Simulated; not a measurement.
# ClH6PSi2: rigid scan of one bond length from a Python script

How does the energy of ClH6PSi2 change as one bond is stretched? A script is to give a rigid scan of one bond length; the system is ClH6PSi2. SMILES: [SiH3]P[SiH2]Cl.

Program: an electronic-structure code through its Python package. Level of theory: r2SCAN+D4/def2-SVP. These are calculated values, not measurements.

### 1 Starting point

Bond lengths: Si1–P2 2.202 Å, P2–Si3 2.198 Å, Si3–Cl4 2.045 Å, Si1–H5 1.481 Å, Si1–H6 1.483 Å, Si1–H7 1.483 Å, P2–H8 1.413 Å, Si3–H9 1.483 Å, Si3–H10 1.483 Å. Angles (14 of 15 angles, heavy atoms first): Si1–P2–Si3 95.1°, P2–Si3–Cl4 110.2°, Si1–P2–H8 98.3°, Si3–P2–H8 97.9°, P2–Si1–H5 110.5°, P2–Si1–H6 109.0°, P2–Si1–H7 108.4°, P2–Si3–H9 108.8°, P2–Si3–H10 112.0°, Cl4–Si3–H9 106.7°, Cl4–Si3–H10 109.0°, H5–Si1–H6 110.3°, H5–Si1–H7 109.1°, H6–Si1–H7 109.5°.

No structure file is read: the coordinates are typed or built in the script.

### 2 The code

File clh6psi2.py:

```python
import dft as az
import numpy as np

BASIS = 'def2-SVP'
FUNCTIONAL = 'r2SCAN'
DISPERSION = 'd4'

mol = (
    az.Crystal.molecule()
    .atom('Si', (-1.6481, -0.052, 0.0859))
    .atom('P', (-0.0174, 1.2014, -0.7014))
    .atom('Si', (1.5832, 0.121, 0.3476))
    .atom('Cl', (1.917, -1.6889, -0.5434))
    .atom('H', (-1.3843, -1.4825, -0.1916))
    .atom('H', (-1.769, 0.1748, 1.5461))
    .atom('H', (-2.9098, 0.3475, -0.5824))
    .atom('H', (0.1253, 0.5817, -1.9629))
    .atom('H', (2.8422, 0.8945, 0.2236))
    .atom('H', (1.2607, -0.0975, 1.7785))
)

symbols = [site.symbol for site in mol.cartesian_sites]
start = np.array([site.position_ang for site in mol.cartesian_sites])
axis = (start[4] - start[0]) / np.linalg.norm(start[4] - start[0])
moving = [4]
lengths, energies = [1.26, 1.36, 1.48, 1.63, 1.85, 2.22, 2.67, 3.26], []
for length in lengths:
    xyz = start.copy()
    xyz[moving] += (length - np.linalg.norm(start[4] - start[0])) * axis
    point = az.Crystal.molecule()
    for symbol, place in zip(symbols, xyz):
        point = point.atom(symbol, place.tolist())
    model = (
        point.calculation()
        .basis(gaussian=BASIS)
        .functional(FUNCTIONAL, dispersion=DISPERSION)
        .spin('collinear')
    )
    report = model.run().report
    energies.append(report['free_energy_ev'])
    print(f'r = {length:6.3f} A  E = {energies[-1]:.5f} eV  <S^2> = {abs(report["mean_field"]["state"]["spin_squared"]):.3f}')

print('energy above the lowest point (eV):', [round(e - min(energies), 3) for e in energies])
```

### 3 The input behind the calls

The engine receives this input (first run):

```yaml
crystal:
  periodic: [false, false, false]
  atoms:
    - { symbol: Si, position_ang: [-1.6481, -0.052, 0.0859] }
    - { symbol: P, position_ang: [-0.0174, 1.2014, -0.7014] }
    - { symbol: Si, position_ang: [1.5832, 0.121, 0.3476] }
    - { symbol: Cl, position_ang: [1.917, -1.6889, -0.5434] }
    - { symbol: H, position_ang: [-1.4236429478666075, -1.2691562284943818, -0.150213843696044] }
    - { symbol: H, position_ang: [-1.769, 0.1748, 1.5461] }
    - { symbol: H, position_ang: [-2.9098, 0.3475, -0.5824] }
    - { symbol: H, position_ang: [0.1253, 0.5817, -1.9629] }
    - { symbol: H, position_ang: [2.8422, 0.8945, 0.2236] }
    - { symbol: H, position_ang: [1.2607, -0.0975, 1.7785] }
basis:
  gaussian:
    orbitals: def2-SVP
hamiltonian:
  xc: r2scan
  dispersion: d4
magnetization:
  spin_polarized: true
```

### 4 The run

Run with:

```console
$ python clh6psi2.py
```

Standard output:

```text
r =  1.260 A  E = -37650.43005 eV  <S^2> = 0.000
r =  1.360 A  E = -37650.93193 eV  <S^2> = 0.000
r =  1.480 A  E = -37651.12668 eV  <S^2> = 0.000
r =  1.630 A  E = -37650.99714 eV  <S^2> = 0.000
r =  1.850 A  E = -37650.45459 eV  <S^2> = 0.000
r =  2.220 A  E = -37649.29324 eV  <S^2> = 0.000
r =  2.670 A  E = -37648.13741 eV  <S^2> = 0.421
r =  3.260 A  E = -37647.57743 eV  <S^2> = 0.826
energy above the lowest point (eV): [0.697, 0.195, 0.0, 0.13, 0.672, 1.833, 2.989, 3.549]
```

Wall time 2.3 min (1 thread of Arm Neoverse V1, shared host); peak memory 0.36 GiB.

### 5 Inputs of later runs

The engine's inputs for some of the other runs:

Run 3, against run 1:

```diff
@@ -8 +8 @@
-    - { symbol: H, position_ang: [-1.4236429478666075, -1.2691562284943818, -0.150213843696044] }
+    - { symbol: H, position_ang: [-1.384452034002047, -1.481675569977528, -0.19144007037313107] }
```

Run 4, against run 1:

```diff
@@ -8 +8 @@
-    - { symbol: H, position_ang: [-1.4236429478666075, -1.2691562284943818, -0.150213843696044] }
+    - { symbol: H, position_ang: [-1.3577309563671194, -1.6265751209887638, -0.21954886128932677] }
```

Run 6, against run 1:

```diff
@@ -8 +8 @@
-    - { symbol: H, position_ang: [-1.4236429478666075, -1.2691562284943818, -0.150213843696044] }
+    - { symbol: H, position_ang: [-1.2526280510030705, -2.196513354966292, -0.33011010555969666] }
```

### 6 The runs side by side

One row for each of the 8 runs:

```tsv
run	distance (Å)	energy from run 3 (eV)	<S²>	SCF cycles	CPU time (s)
1	1.26	0.6966	0.00	15	13
2	1.36	0.1947	0.00	14	12
3	1.48	0.0000	0.00	14	12
4	1.63	0.1295	0.00	14	12
5	1.85	0.6721	0.00	14	12
6	2.22	1.8334	0.00	19	14
7	2.67	2.9893	0.42	32	29
8	3.26	3.5493	0.83	49	34
```

### 7 Summary of results

| quantity | value |
| --- | --- |
| runs compared | 8 |
| range of energy | 3.549 eV |
| lowest point, distance (Å) | 1.48 |

What this shows: The curve has its lowest point inside the range, at 1.48. The ends stand 0.697 and 3.55 eV above it. The distance scanned is the script's pair 0, 4. <S²> moves from 0.00 to 0.83: along the scan the mean field breaks spin symmetry. Reading the output:
- The rest of the molecule is held rigid at a force-field or estimated start geometry, and the basis set is modest; single-reference methods fail as a bond breaks.
